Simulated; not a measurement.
# MgCo: one candidate structure

Where does MgCo go from the start given, CoSn type (P6/mmm, No. 191)?

Computed with an electronic-structure code (DFT PBE, scalar-relativistic, plane waves, PAW, unless a step's input says otherwise).

## 1. The structure to begin with

It takes space group P6/mmm (No. 191, hexagonal). The conventional cell has a = 4.898 Å, b = 4.898 Å, c = 3.952 Å, α = 90.00°, β = 90.00°, γ = 120.00°. Mg (site symmetry mmm) has 6 Co at 2.43 to 2.45 Å and 4 Mg at 2.45 Å as nearest neighbours. Co (site symmetry 6/mmm) has 6 Mg at 2.45 Å as nearest neighbours. Co (site symmetry -6m2) is surrounded by 6 Mg at 2.43 Å.

Coordinates:

```cif
data_structure
_symmetry_space_group_name_H-M 'P6/mmm'
_symmetry_Int_Tables_number 191
_cell_length_a 4.8983
_cell_length_b 4.8983
_cell_length_c 3.9521
_cell_angle_alpha 90.000
_cell_angle_beta 90.000
_cell_angle_gamma 120.000
_cell_volume 82.12
loop_
_atom_site_label
_atom_site_type_symbol
_atom_site_symmetry_multiplicity
_atom_site_Wyckoff_symbol
_atom_site_fract_x
_atom_site_fract_y
_atom_site_fract_z
_atom_site_occupancy
Mg1 Mg 3 f 0.50000 0.00000 0.00000 1
Co1 Co 1 a 0.00000 0.00000 0.00000 1
Co2 Co 2 d 0.33333 0.66667 0.50000 1
```

## 2. Quick check of gap, pressure and forces

input.yaml

```yaml
crystal:
  lattice:
    - [4.8983423784, 0.0, 0.0]
    - [-2.4491711892, 4.2420889361, 0.0]
    - [0.0, 0.0, 3.9520716917]
  atoms:
    - { symbol: Mg, position: [0.5, 0.0, 0.0] }
    - { symbol: Mg, position: [0.5, 0.5, 0.0] }
    - { symbol: Mg, position: [0.0, 0.5, 0.0] }
    - { symbol: Co, position: [0.0, 0.0, 0.0], spin: 3.0 }
    - { symbol: Co, position: [0.3333333333, 0.6666666667, 0.5], spin: 3.0 }
    - { symbol: Co, position: [0.6666666667, 0.3333333333, 0.5], spin: 3.0 }
basis:
  ecutwfc: 420
kpoints:
  mp_grid: { grid: [6, 6, 4] }
hamiltonian:
  xc: pbe
scf:
  occupations: { method: gaussian, width: 0.1 }
  lower_state_search: "off"
output:
  forces: true
  stress: true
  eigenvalues: true
  populations: true
magnetization:
  spin_polarized: true
```

Run with:

```console
$ dft run input.yaml --threads 1 --pin off --max-ram 2560MiB --backend cpu --events-out ev --progress --plain --runs-dir out
```

Standard output (excerpt; [...] marks lines left out):

```text
[...]
SCF converged after 21 iterations
Magnetization: 2.9506 μB (41.9753 up, 39.0247 down)
Absolute magnetization: 3.7113 μB (∫|ρ↑−ρ↓|, with the PAW one-centre terms)
Spin contamination: 0.1328 ħ² per cell (⟨S²⟩ above its minimum at these occupations)
Per-site moments (μB) at R_I (Å): [(-0.032278182557434525, 1.002315372630865), (-0.03227818255743444, 1.002315372630865), (-0.032278182557434566, 1.002315372630865), (1.1814548902122803, 1.0102831155416314), (1.0501778071324874, 1.002315372630865), (1.0501778071324872, 1.002315372630865)]
Free energy (F): -21142.441307 eV
[...]
E sigma→0 (E₀):  -21142.431154 eV
Entropy (-TS):   -0.020306 eV (-3.384 meV/atom)
Fermi energy:    11.769596 eV
[...]
--- Forces (eV/Å), atoms counted from 1 ---
  atom   1  Mg    -0.00000000     0.00000000     0.00000000
  atom   2  Mg     0.00000000     0.00000000     0.00000000
  atom   3  Mg     0.00000000    -0.00000000     0.00000000
  atom   4  Co    -0.00000000    -0.00000000     0.00000000
  atom   5  Co     0.00000000    -0.00000000     0.00000000
  atom   6  Co     0.00000000     0.00000000     0.00000000
[...]
--- Stress (GPa, compression-positive) ---
       29.539912      -0.000000       0.000000
        0.000000      29.539912       0.000000
        0.000000       0.000000      17.874133
  P = ⅓ Tr σ = 25.6513 GPa (256.513 kbar)
--- Band table (eV; the first three rows and the last of 42) ---
[...]
--- Löwdin populations: 6 sites ---
  site symbol       q [e]    m [muB]
     0     Mg      9.1676    -0.0054
     1     Mg      9.1676    -0.0054
     2     Mg      9.1676    -0.0054
     3     Co     17.2271     1.1795
     4     Co     17.3433     1.0409
     5     Co     17.3433     1.0409
  spilling = 0.019549 (of n_electrons = 81.000000)
```

Wall time 21 s (1 thread of Arm Neoverse V1, shared host); peak memory 0.41 GiB.

Per atom:

```
atom  moment in the atom's sphere (μB)  Löwdin electrons
 Mg1                             -0.03              9.17
 Mg2                             -0.03              9.17
 Mg3                             -0.03              9.17
 Co4                              1.18             17.23
 Co5                              1.05             17.34
 Co6                              1.05             17.34
```

The Löwdin counts miss 1.58 of the 81 electrons, which the atomic orbitals do not span, so they are no charges.

Read-out: pressure 25.7 GPa, largest force 0.00 eV/Å, gap on this mesh none (metal). Stress or forces are large, so a loose relaxation on a coarse mesh comes first.

## 3. Rough relaxation on the coarse mesh

input.yaml, as its differences from that of step 2:

```diff
@@ -9,5 +9,5 @@
     - { symbol: Mg, position: [0.0, 0.5, 0.0] }
-    - { symbol: Co, position: [0.0, 0.0, 0.0], spin: 3.0 }
-    - { symbol: Co, position: [0.3333333333, 0.6666666667, 0.5], spin: 3.0 }
-    - { symbol: Co, position: [0.6666666667, 0.3333333333, 0.5], spin: 3.0 }
+    - { symbol: Co, position: [0.0, 0.0, 0.0], spin: 1.3 }
+    - { symbol: Co, position: [0.3333333333, 0.6666666667, 0.5], spin: 1.16 }
+    - { symbol: Co, position: [0.6666666667, 0.3333333333, 0.5], spin: 1.16 }
 basis:
@@ -28 +28,6 @@
   spin_polarized: true
+relax:
+  adjacent_minimum: "off"
+  f_tol: 0.04
+  max_steps: 70
+  cell: { stress_tol: 0.4 }
```

Run with:

```console
$ dft run input.yaml --threads 1 --pin off --max-ram 2560MiB --backend cpu --events-out ev --progress --plain --runs-dir out
```

Standard output:

```text
Warning: RAYON_NUM_THREADS=1 ignored (pool sized by the plan → 1); use --threads N
Engine: dft, aarch64-unknown-linux-gnu
Pseudopotentials: kind: paw
Pseudopotential: Mg, paw, valence charge 10, recommended cutoff 420 eV (normal), Mg.paw
Pseudopotential: Co, paw, valence charge 17, recommended cutoff 420 eV (normal), Co.paw
Functional definition: PBE
  parameter kappa = 0.804
  parameter beta = 0.06672455060314922
  exchange = pbe_x(kappa = kappa, mu = beta*pi^2/3)
  correlation = pbe_c(beta = beta)
Crystal: 6 atoms, lattice volume = 82.121 Å³
Basis set: ecut = 420 eV, 1663 PW (Γ), exchange–correlation on 72×72×54 points (8 copies of the dense FFT grid, shifted against one another)
Bands: 51, of which v1, the nominal top of the filled ones, is band 41 counted from 1 (40 counted from 0)
Symmetry: 24 space group operations
Space group: P6/mmm (ITA 191), of the structure as read, at distance tolerance 4.3e-5 Å
Magnetic group: BNS 191.233 (UNI 1463), of the structure as read, at distance tolerance 4.3e-5 Å
k-points: 21 of 144
Non-local potential: Mg, projectors of the file, l = 0: 3, l = 1: 2, l = 2: 1
Non-local potential: Co, projectors of the file, l = 0: 3, l = 1: 2, l = 2: 3, l = 3: 1
PAW form: soft (Blöchl's): semilocal exchange-correlation on the pseudo side does not see the compensation charge
PAW one-centre angular grid: Mg, 110 points (default); XC on 64 Gauss nodes
PAW one-centre angular grid: Co, 590 points (default); XC on 64 Gauss nodes
Initial density: superposition of atomic densities (chi_scale 0.1, normalization cell)
Starting moments: Σ|m| = 3.62 μB on 3 of 6 sites
Initial wavefunctions: pseudopotential atomic-orbital guess
Functional: x = pbe(κ = 0.804, μ = 0.2195149727645171), c = pbe(β = 0.06672455060314922)
SCF iter   1: F=—  HF=-21144.436126 eV  |F-HF|=—  |Δ(HF+E_count)|=         —  Δρ=1.07e-1 (↑5.03e-2 ↓1.07e-1)  dr2=1.66e1  dr2_m=8.11e-1  M=2.007 μB ∫|m|=2.402 μB  β_m=0.30  ethr=3.10e-3  ⟨swp⟩=7.7  Hψ=8247  notcnv=0
preconditioner: auto → Kerker (q_TF=auto, 2.722 Å⁻¹)  [metal: Δε(μ)=0.013 eV  Ē_g=6.489 eV  σ=0.100 eV  W_gap=0.07  n_scr=26 (ndim 8)  ℏωp=23.5 eV  f_vac=0.000  D(μ)=6.93/eV (n_scr^D=70)]
spin=Collinear: Kerker preconditioning applied to the charge; magnetization (m = ρ↑ − ρ↓) channel mixes plain (no charge-response kernel on spin).
SCF iter   2: F=—  HF=-21143.064629 eV  |F-HF|=—  |Δ(HF+E_count)|=    1.37e0  Δρ=4.52e-2 (↑3.52e-2 ↓4.52e-2)  dr2=2.23e0  dr2_m=1.64e-1  M=2.685 μB ∫|m|=3.103 μB  β_m=0.30  ethr=3.10e-3  ⟨swp⟩=3.0  Hψ=4651  notcnv=0  defer=132
SCF iter   3: F=—  HF=-21142.727131 eV  |F-HF|=—  |Δ(HF+E_count)|=   3.37e-1  Δρ=3.26e-2 (↑1.38e-2 ↓3.26e-2)  dr2=1.30e0  dr2_m=1.54e-1  M=2.415 μB ∫|m|=2.900 μB  β_m=0.30  ethr=2.75e-3  ⟨swp⟩=2.0  Hψ=3151  notcnv=0  defer=135
SCF iter   4: F=—  HF=-21142.699066 eV  |F-HF|=—  |Δ(HF+E_count)|=   2.81e-2  Δρ=6.44e-2 (↑2.54e-2 ↓6.44e-2)  dr2=6.70e0  dr2_m=3.26e-1  M=2.553 μB ∫|m|=3.092 μB  β_m=0.30  ethr=1.61e-3  ⟨swp⟩=2.0  Hψ=2571  notcnv=0  defer=135
SCF iter   5: F=—  HF=-21142.406402 eV  |F-HF|=—  |Δ(HF+E_count)|=   2.93e-1  Δρ=1.62e-2 (↑1.19e-2 ↓1.62e-2)  dr2=2.42e-1  dr2_m=5.36e-2  M=2.674 μB ∫|m|=3.200 μB  β_m=0.30  ethr=1.61e-3  ⟨swp⟩=2.0  Hψ=2765  notcnv=0  defer=126
SCF iter   6: F=—  HF=-21142.413143 eV  |F-HF|=—  |Δ(HF+E_count)|=   6.74e-3  Δρ=8.35e-3 (↑6.74e-3 ↓8.35e-3)  dr2=4.09e-2  dr2_m=3.23e-2  M=2.670 μB ∫|m|=3.236 μB  β_m=0.30  ethr=2.98e-4  ⟨swp⟩=2.0  Hψ=2357  notcnv=0  defer=126
Mixer restart at iter 6: flushing history
spin-set hold released at iteration 6 (site moments contracting): the magnetisation degrees of freedom join the quasi-Newton model from the next iteration; the mixer history was flushed
SCF iter   7: F=—  HF=-21142.421783 eV  |F-HF|=—  |Δ(HF+E_count)|=   8.64e-3  Δρ=7.82e-3 (↑5.23e-3 ↓7.82e-3)  dr2=2.63e-2  dr2_m=2.64e-2  M=2.683 μB ∫|m|=3.274 μB  β_m=0.65  ethr=5.06e-5  ⟨swp⟩=1.0  Hψ=2018  notcnv=0  defer=126
SCF iter   8: F=—  HF=-21142.471407 eV  |F-HF|=—  |Δ(HF+E_count)|=   4.96e-2  Δρ=3.01e-2 (↑1.18e-2 ↓3.01e-2)  dr2=1.30e0  dr2_m=7.97e-2  M=2.791 μB ∫|m|=3.461 μB  β_m=0.14  ethr=3.25e-5  ⟨swp⟩=2.0  Hψ=3718  notcnv=0  defer=126  recentre
SCF iter   9: F=—  HF=-21142.429771 eV  |F-HF|=—  |Δ(HF+E_count)|=   4.16e-2  Δρ=6.23e-3 (↑4.07e-3 ↓6.23e-3)  dr2=1.57e-2  dr2_m=1.73e-2  M=2.734 μB ∫|m|=3.358 μB  β_m=0.23  ethr=3.25e-5  ⟨swp⟩=2.0  Hψ=4135  notcnv=0  defer=127
SCF iter  10: F=—  HF=-21142.438564 eV  |F-HF|=—  |Δ(HF+E_count)|=   8.79e-3  Δρ=4.39e-3 (↑4.39e-3 ↓2.66e-3)  dr2=1.54e-2  dr2_m=6.18e-3  M=2.800 μB ∫|m|=3.487 μB  β_m=0.41  ethr=1.94e-5  ⟨swp⟩=2.1  Hψ=2845  notcnv=0  defer=127
SCF iter  11: F=—  HF=-21142.440691 eV  |F-HF|=—  |Δ(HF+E_count)|=   2.13e-3  Δρ=2.36e-3 (↑1.87e-3 ↓2.36e-3)  dr2=5.04e-3  dr2_m=6.34e-4  M=2.971 μB ∫|m|=3.721 μB  β_m=0.46  ethr=1.91e-5  ⟨swp⟩=2.0  Hψ=3104  notcnv=0  defer=127
SCF iter  12: F=—  HF=-21142.441027 eV  |F-HF|=—  |Δ(HF+E_count)|=   3.37e-4  Δρ=1.42e-3 (↑5.91e-4 ↓1.42e-3)  dr2=9.24e-4  dr2_m=4.75e-4  M=2.943 μB ∫|m|=3.689 μB  β_m=0.73  ethr=6.22e-6  ⟨swp⟩=2.0  Hψ=2549  notcnv=0  defer=127
SCF iter  13: F=—  HF=-21142.441416 eV  |F-HF|=—  |Δ(HF+E_count)|=   3.89e-4  Δρ=1.26e-3 (↑5.62e-4 ↓1.26e-3)  dr2=1.65e-3  dr2_m=2.07e-4  M=2.956 μB ∫|m|=3.712 μB  β_m=0.87  ethr=1.14e-6  ⟨swp⟩=2.0  Hψ=3255  notcnv=0  defer=127
SCF iter  14: F=—  HF=-21142.441309 eV  |F-HF|=—  |Δ(HF+E_count)|=   1.07e-4  Δρ=7.30e-4 (↑1.83e-4 ↓7.30e-4)  dr2=6.01e-4  dr2_m=6.33e-5  M=2.950 μB ∫|m|=3.710 μB  β_m=0.93  ethr=1.14e-6  ⟨swp⟩=2.0  Hψ=2561  notcnv=0  defer=127
SCF iter  15: F=—  HF=-21142.441304 eV  |F-HF|=—  |Δ(HF+E_count)|=   4.93e-6  Δρ=5.32e-4 (↑1.66e-4 ↓5.32e-4)  dr2=3.59e-4  dr2_m=2.90e-5  M=2.950 μB ∫|m|=3.710 μB  β_m=0.97  ethr=7.42e-7  ⟨swp⟩=1.0  Hψ=2012  notcnv=0  defer=127
SCF iter  16: F=—  HF=-21142.441380 eV  |F-HF|=—  |Δ(HF+E_count)|=   7.65e-5  Δρ=1.27e-3 (↑5.31e-4 ↓1.27e-3)  dr2=2.24e-3  dr2_m=1.25e-4  M=2.953 μB ∫|m|=3.712 μB  β_m=0.62  ethr=4.44e-7  ⟨swp⟩=2.0  Hψ=2584  notcnv=0  defer=127  recentre
SCF iter  17: F=—  HF=-21142.441288 eV  |F-HF|=—  |Δ(HF+E_count)|=   9.19e-5  Δρ=3.39e-5 (↑6.23e-6 ↓3.39e-5)  dr2=1.41e-6  dr2_m=2.06e-7  M=2.951 μB ∫|m|=3.711 μB  β_m=0.67  ethr=4.44e-7  ⟨swp⟩=2.0  Hψ=2521  notcnv=0  defer=127
SCF iter  18: F=—  HF=-21142.441307 eV  |F-HF|=—  |Δ(HF+E_count)|=   1.91e-5  Δρ=1.65e-5 (↑4.62e-6 ↓1.65e-5)  dr2=2.78e-7  dr2_m=3.35e-8  M=2.951 μB ∫|m|=3.711 μB  β_m=0.82  ethr=1.74e-9  ⟨swp⟩=2.0  Hψ=3616  notcnv=0  defer=127
iter 19 did not close the SCF: its close was put off until two iterations running show no level that it waits for move by more than its bar (scf_convergence_deferred on its scf_iter line)
SCF iter  19: F=-21142.441307 eV  HF=-21142.441307 eV  |F-HF|=1.38e-8  |Δ(HF+E_count)|=   1.11e-8  Δρ=3.90e-6 (↑1.42e-6 ↓3.90e-6)  dr2=1.69e-8  dr2_m=1.88e-9  M=2.951 μB ∫|m|=3.711 μB  β_m=0.91  ethr=1.23e-10  ⟨swp⟩=9.9  Hψ=7963  notcnv=0
iter 20 did not close the SCF: its close was put off until two iterations running show no level that it waits for move by more than its bar (scf_convergence_deferred on its scf_iter line)
SCF iter  20: F=-21142.441307 eV  HF=-21142.441307 eV  |F-HF|=2.68e-8  |Δ(HF+E_count)|=  7.71e-10  Δρ=4.42e-6 (↑1.76e-6 ↓4.42e-6)  dr2=2.93e-8  dr2_m=1.42e-9  M=2.951 μB ∫|m|=3.711 μB  β_m=0.85  ethr=2.09e-11  ⟨swp⟩=2.0  Hψ=5993  notcnv=0
SCF iter  21: F=-21142.441307 eV  HF=-21142.441307 eV  |F-HF|=3.37e-9  |Δ(HF+E_count)|=  6.44e-10  Δρ=1.80e-6 (↑7.72e-7 ↓1.80e-6)  dr2=3.63e-9  dr2_m=2.72e-10  M=2.951 μB ∫|m|=3.711 μB  ethr=2.09e-11  ⟨swp⟩=1.5  Hψ=4634  notcnv=0
SCF 1 converged in 21 iterations: F = -21142.441307 eV  dr2 = 3.63e-9
relax step   1: F+E_penalty+E_count = -21142.44130744 eV  Δ(F+E_penalty+E_count) = +0.000e0 eV  max|allowed force component| = 2.776e-17 eV/Å  Δτ_max = 0.0000 Å  P = +25.651 GPa  Ω = 82.121 Å³  (21 SCF iters, dr2 threshold 1.00e-7 eV, accepted)
[... from here on, the SCF cycles and remarks between the steps are left out ...]
relax step   2: F+E_penalty+E_count = -21143.53413478 eV  Δ(F+E_penalty+E_count) = -1.093e0 eV  max|allowed force component| = 9.252e-18 eV/Å  Δτ_max = 0.0000 Å  P = +13.531 GPa  Ω = 90.582 Å³  energy of the carried Pulay correction = -3.519e-3 eV  (17 SCF iters, dr2 threshold 6.00e-7 eV, accepted)
relax step   3: F+E_penalty+E_count = -21144.10852515 eV  Δ(F+E_penalty+E_count) = -5.744e-1 eV  max|allowed force component| = 8.481e-18 eV/Å  Δτ_max = 0.0000 Å  P = +3.090 GPa  Ω = 101.135 Å³  energy of the carried Pulay correction = -7.454e-3 eV  (15 SCF iters, dr2 threshold 6.00e-7 eV, accepted)
relax step   4: F+E_penalty+E_count = -21144.15469032 eV  Δ(F+E_penalty+E_count) = -4.617e-2 eV  max|allowed force component| = 9.830e-18 eV/Å  Δτ_max = 0.0000 Å  P = -0.015 GPa  Ω = 104.775 Å³  energy of the carried Pulay correction = -8.695e-3 eV  (11 SCF iters, dr2 threshold 6.00e-7 eV, accepted)
relax step   5: F+E_penalty+E_count = -21144.15537651 eV  Δ(F+E_penalty+E_count) = -6.862e-4 eV  max|allowed force component| = 6.264e-18 eV/Å  Δτ_max = 0.0000 Å  P = -0.069 GPa  Ω = 104.805 Å³  energy of the carried Pulay correction = -8.700e-3 eV  (9 SCF iters, dr2 threshold 4.30e-7 eV, accepted)
relax step   6: F+E_penalty+E_count = -21144.26177116 eV  Δ(F+E_penalty+E_count) = -1.064e-1 eV  max|allowed force component| = 7.421e-18 eV/Å  Δτ_max = 0.0000 Å  P = +2.107 GPa  Ω = 104.805 Å³  stress off target by 2.72e0 GPa  SCF on the basis re-selected at this cell (its energy is not comparable with the rows above)  (14 SCF iters)
relax step   7: F+E_penalty+E_count = -21144.29400070 eV  Δ(F+E_penalty+E_count) = -3.223e-2 eV  max|allowed force component| = 1.156e-18 eV/Å  Δτ_max = 0.0000 Å  P = +0.783 GPa  Ω = 107.483 Å³  energy of the carried Pulay correction = -1.052e-3 eV  (12 SCF iters, dr2 threshold 6.00e-7 eV, accepted)
relax step   8: F+E_penalty+E_count = -21144.30124750 eV  Δ(F+E_penalty+E_count) = -7.247e-3 eV  max|allowed force component| = 3.469e-18 eV/Å  Δτ_max = 0.0000 Å  P = +0.100 GPa  Ω = 109.182 Å³  energy of the carried Pulay correction = -1.940e-3 eV  (10 SCF iters, dr2 threshold 6.00e-7 eV, accepted)
relax step   9: F+E_penalty+E_count = -21144.30303404 eV  Δ(F+E_penalty+E_count) = -1.787e-3 eV  max|allowed force component| = 2.313e-18 eV/Å  Δτ_max = 0.0000 Å  P = +0.085 GPa  Ω = 109.182 Å³  stress off target by 1.86e-1 GPa  SCF on the basis re-selected at this cell (its energy is not comparable with the rows above)  (11 SCF iters)
basis re-selected at this cell: Δ(F+E_penalty+E_count) = -1.787e-3 eV, ΔP = -0.014 GPa vs the last step (what re-selecting the basis moved, of the pressure what is left beyond the Pulay correction that the steps carried, after the strain that the cell walked since its last selection, with what the two solves' SCF thresholds leave and, on support functions, any second-order correction that the steps lacked; it is no measure of the basis error at this ecutwfc). This SCF's stress stands 1.86e-1 GPa from its target on what of the cell is left free (relax.cell.stress_tol is 4.00e-1 GPa) and its largest allowed force component is 2.31e-18 eV/Å (relax.f_tol is 4.00e-2 eV/Å): within both
SCF converged after 11 iterations
Magnetization: 4.0687 μB (42.5343 up, 38.4657 down)
Absolute magnetization: 5.0890 μB (∫|ρ↑−ρ↓|, with the PAW one-centre terms)
Spin contamination: 0.2280 ħ² per cell (⟨S²⟩ above its minimum at these occupations)
Per-site moments (μB) at R_I (Å): [(-0.04288656400887729, 1.0675905546584041), (-0.04288656400887748, 1.0675905546584041), (-0.042886564008877484, 1.067590554658404), (1.882871957164376, 1.15037663670087), (1.3179328556754313, 1.067590554658404), (1.3179328556754315, 1.067590554658404)]
Free energy (F): -21144.303034 eV
Harris-Foulkes:  -21144.303034 eV  (|F-HF|=2.33e-9)
Internal energy: -21144.280973 eV  (E = F + TS)
E sigma→0 (E₀):  -21144.292004 eV
Entropy (-TS):   -0.022061 eV (-3.677 meV/atom)
Fermi energy:    8.125829 eV
--- Per-component energies (eV) ---
  E_band       = -2198.188988
  E_kinetic    = 1581.239947
  E_local      = -16279.875729  (includes V_loc(G=0)·N_el)
  E_nonlocal   = 1678.206831
  E_hartree    = 6558.090131
  E_xc         = -554.935925
  E_vxc        = -715.355173  (∫ρ·V_xc dr)
  E_paw        = -5439.522489  (= ΣΔE_a)
  E_vpaw       = -1578.586723  (= ΣTr[D̂ρ^β])
  E_aug_tail   = 0.000208  (compensation charges beyond the density's cutoff)
  E_ewald      = -8687.483949
  E_smearing   = -0.022061  (= −TS)
  E_closure    = -0.000000  (closes the sum)
  Σ components = -21144.303034   (vs F -21144.303034, Δ=0.00e0)
--- Forces (eV/Å), atoms counted from 1 ---
  atom   1  Mg    -0.00000000     0.00000000    -0.00000000
  atom   2  Mg     0.00000000     0.00000000    -0.00000000
  atom   3  Mg     0.00000000     0.00000000     0.00000000
  atom   4  Co     0.00000000     0.00000000     0.00000000
  atom   5  Co     0.00000000    -0.00000000     0.00000000
  atom   6  Co     0.00000000     0.00000000    -0.00000000
  max |Σ_I F_I| component: 1.16e-18 eV/Å
--- Stress (GPa, compression-positive) ---
        0.185917      -0.000000       0.000000
       -0.000000       0.185917       0.000000
        0.000000       0.000000      -0.116219
  P = ⅓ Tr σ = 0.0852 GPa (0.852 kbar)
--- Band table (eV; the first three rows and the last of 42) ---
  k-point 0 ↑: bands = ["-87.5150", "-86.8673", "-86.8666", "-66.5670", "-66.5572", "-66.5572", "-51.1913", "-50.6390", "-50.6390", "-50.3766", "-50.3766", "-50.3711", "-50.3711", "-49.7820", "-49.7808", "-33.3906", "-33.3468", "-33.3468", "-33.3044", "-33.2969", "-33.2936", "-33.2936", "-33.2878", "-33.2878", "1.3410", "5.2434", "5.7599", "5.7599", "5.8102", "5.8102", "5.9635", "6.1625", "6.1625", "6.3344", "6.3344", "6.4433", "6.5344", "6.5344", "6.8833", "6.8833", "8.5493", "8.5738", "8.7607", "8.7607", "9.1049", "9.1049", "9.8544", "13.2037", "13.9831", "16.8555", "17.5065"]
[... 3 lines left out ...]
--- Relaxed structure (7 steps of the walk, 7 accepted, 2 SCFs on fresh bases) ---
  F+E_penalty+E_count = -21144.30303404 eV   max|allowed force component| = 2.313e-18 eV/Å   (the final SCF, on the basis selected at the relaxed cell)
  cell:  # Å, volume = 109.1822 Å³
    - [5.577583693095127, 0.0, 0.0]
    - [-2.7887918465475634, 4.830329169954208, 0.0]
    - [0.0, 0.0, 4.052554534354971]
  atoms:
    - { symbol: Mg, position: [0.5, -6.337154299511323e-35, 0.0] }
    - { symbol: Mg, position: [0.5, 0.5, 0.0] }
    - { symbol: Mg, position: [0.0, 0.5, 0.0] }
    - { symbol: Co, position: [2.1487677004527114e-35, -1.0404283178302173e-35, 0.0] }
    - { symbol: Co, position: [0.33333333333333326, 0.6666666666666666, 0.5000000000000001] }
    - { symbol: Co, position: [0.6666666666666667, 0.33333333333333326, 0.5000000000000001] }
--- Löwdin populations: 6 sites ---
  site symbol       q [e]    m [muB]
     0     Mg      9.2004    -0.0168
     1     Mg      9.2004    -0.0168
     2     Mg      9.2004    -0.0168
     3     Co     17.0427     1.9270
     4     Co     17.3147     1.3056
     5     Co     17.3147     1.3056
  spilling = 0.021319 (of n_electrons = 81.000000)
```

Run time: 2.5 min. Hardware: 1 thread of Arm Neoverse V1, shared host; peak memory 0.5 GiB.

The steps of the relaxation:

| step | energy from step 1 (eV/cell) | largest force component (eV/Å) | pressure (GPa) | volume (Å³) |
| --- | --- | --- | --- | --- |
| 1 | 0.0000 | 0.0000 | 25.65 | 82.12 |
| 2 | -1.0928 | 0.0000 | 13.53 | 90.58 |
| 3 | -1.6672 | 0.0000 | 3.09 | 101.14 |
| 4 | -1.7134 | 0.0000 | -0.02 | 104.77 |
| 5 | -1.7141 | 0.0000 | -0.07 | 104.80 |
| 6 | -1.8205 | 0.0000 | 2.11 | 104.80 |
| 7 | -1.8527 | 0.0000 | 0.78 | 107.48 |
| 8 | -1.8599 | 0.0000 | 0.10 | 109.18 |
| 9 | -1.8617 | 0.0000 | 0.09 | 109.18 |

Step 1 is the start. Steps 6, 9 each repeat the geometry before them on a plane-wave basis chosen anew, so the energy can jump there without any move.

|  | before | after | change |
| --- | --- | --- | --- |
| a (Å) | 4.898 | 5.578 | +13.9 % |
| b (Å) | 4.898 | 5.578 | +13.9 % |
| c (Å) | 3.952 | 4.053 | +2.5 % |
| volume (Å³/atom) | 13.69 | 18.20 | +33.0 % |
| shortest distance (Å) | 2.430 | 2.588 | +6.5 % |
| space group (0.01 Å) | P6/mmm | P6/mmm | same |

The run keeps the 24 symmetry operations of the start, so it could not have lowered the symmetry.

Site by site:

```
atom  moment in the atom's sphere (μB)  Löwdin electrons
 Mg1                             -0.04              9.20
 Mg2                             -0.04              9.20
 Mg3                             -0.04              9.20
 Co4                              1.88             17.04
 Co5                              1.32             17.31
 Co6                              1.32             17.31
```

The Löwdin counts miss 1.73 of the 81 electrons, which the atomic orbitals do not span, so they are no charges.

(Part 1 of 2 ends here.)
